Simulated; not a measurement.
Task: a single point from an input written key by key of CH4GeNP, SMILES N#[C][GeH2][PH2], with the program's Python interface. Give the script and its output. Settings: Hartree-Fock, def2-SVP basis, multiplicity 1.

```xyz
8

N     2.7858   -1.1994   -0.1633
C     1.8467   -0.5286   -0.0799
Ge    0.3093    0.5688    0.0564
P    -1.5018   -0.5594   -0.7602
H     0.5241    1.8656   -0.7648
H     0.0632    0.9305    1.5433
H    -1.5698   -1.4621    0.3759
H    -2.4576    0.3845   -0.2073
```

`deck_ch4genp.py`
```python
"""CH4GeNP through the session interface."""

import dft as az
import numpy as np
import pandas as pd

deck = {
    "crystal": {
        "periodic": [False, False, False],
        "atoms": [
            {"symbol": "N", "position_ang": [2.7858, -1.1994, -0.1633]},
            {"symbol": "C", "position_ang": [1.8467, -0.5286, -0.0799]},
            {"symbol": "Ge", "position_ang": [0.3093, 0.5688, 0.0564]},
            {"symbol": "P", "position_ang": [-1.5018, -0.5594, -0.7602]},
            {"symbol": "H", "position_ang": [0.5241, 1.8656, -0.7648]},
            {"symbol": "H", "position_ang": [0.0632, 0.9305, 1.5433]},
            {"symbol": "H", "position_ang": [-1.5698, -1.4621, 0.3759]},
            {"symbol": "H", "position_ang": [-2.4576, 0.3845, -0.2073]},
        ],
    },
    "basis": {"gaussian": {"orbitals": "def2-SVP"}},
    "hamiltonian": {"xc": "hf"},
    "output": {"forces": True},
}
session = az.Session.from_dict(deck)
data = session.plan(threads=1).execute().report

print(f"E = {data['free_energy_ev']:.6f} eV = {data['free_energy_ev'] / 27.211386246:.7f} Ha")
print("converged:", data["converged"], " doubts:", data["published_state_doubts"] or "none")
symbols = ["N", "C", "Ge", "P", "H", "H", "H", "H"]
state = data["mean_field"]["state"]
print(f"mean field: {state['energy']['hartree']:.7f} Ha, <S^2> = {abs(state['spin_squared']):.4f}, stability: {state.get('stability', {}).get('kind')}")

print("forces (eV/A)")
for symbol, f in zip(symbols, data["forces_ev_ang"]):
    print(f"  {symbol:2s} {f[0]:9.4f} {f[1]:9.4f} {f[2]:9.4f}")
charges = data["charge_distribution"]
table = pd.DataFrame({"atom": symbols, "mulliken": charges["mulliken_charges_e"], "lowdin": charges["lowdin_charges_e"]})
print(table.round(3).to_string())
print("dipole (e A):", np.round(charges["dipole_moment_e_ang"], 4) + 0.0)
```

Output of `python deck_ch4genp.py`:
```text
E = -68308.704874 eV = -2510.2986028 Ha
converged: True  doubts: none
mean field: -2510.2986028 Ha, <S^2> = 0.0000, stability: minimum
forces (eV/A)
  N    -2.4429    1.7130    0.2144
  C     3.2922   -2.2512   -0.2773
  Ge   -0.8072    1.5299    0.5420
  P    -1.0750   -0.4635    0.7094
  H     0.1093   -0.3979    0.1927
  H     0.3310   -0.1079   -0.3306
  H     0.0180    0.4669   -0.7066
  H     0.5745   -0.4893   -0.3441
  atom  mulliken  lowdin
0    N    -0.109   0.092
1    C    -0.262  -0.273
2   Ge     0.590   0.138
3    P    -0.027   0.233
4    H    -0.082  -0.054
5    H    -0.089  -0.059
6    H    -0.007  -0.037
7    H    -0.015  -0.040
dipole (e A): [-0.6329  0.4456  0.1837]
```

Notes:
- Total energies depend on the basis set; only differences at equal settings carry meaning.
- The geometry is a force-field or estimated start, not a minimum of this method, and the basis set is short of its limit.
- The Löwdin charges here are taken after orthogonalising the functions within each atom; they differ from plain Löwdin charges, and their signs can be unphysical.
- Hardware and time: 2.5 s on 1 thread of Intel(R) Xeon(R) Platinum 8559C (Emerald Rapids) (shared host), peak memory 0.28 GiB.

(Lines on the test bed's own set-up are left out of the output.)
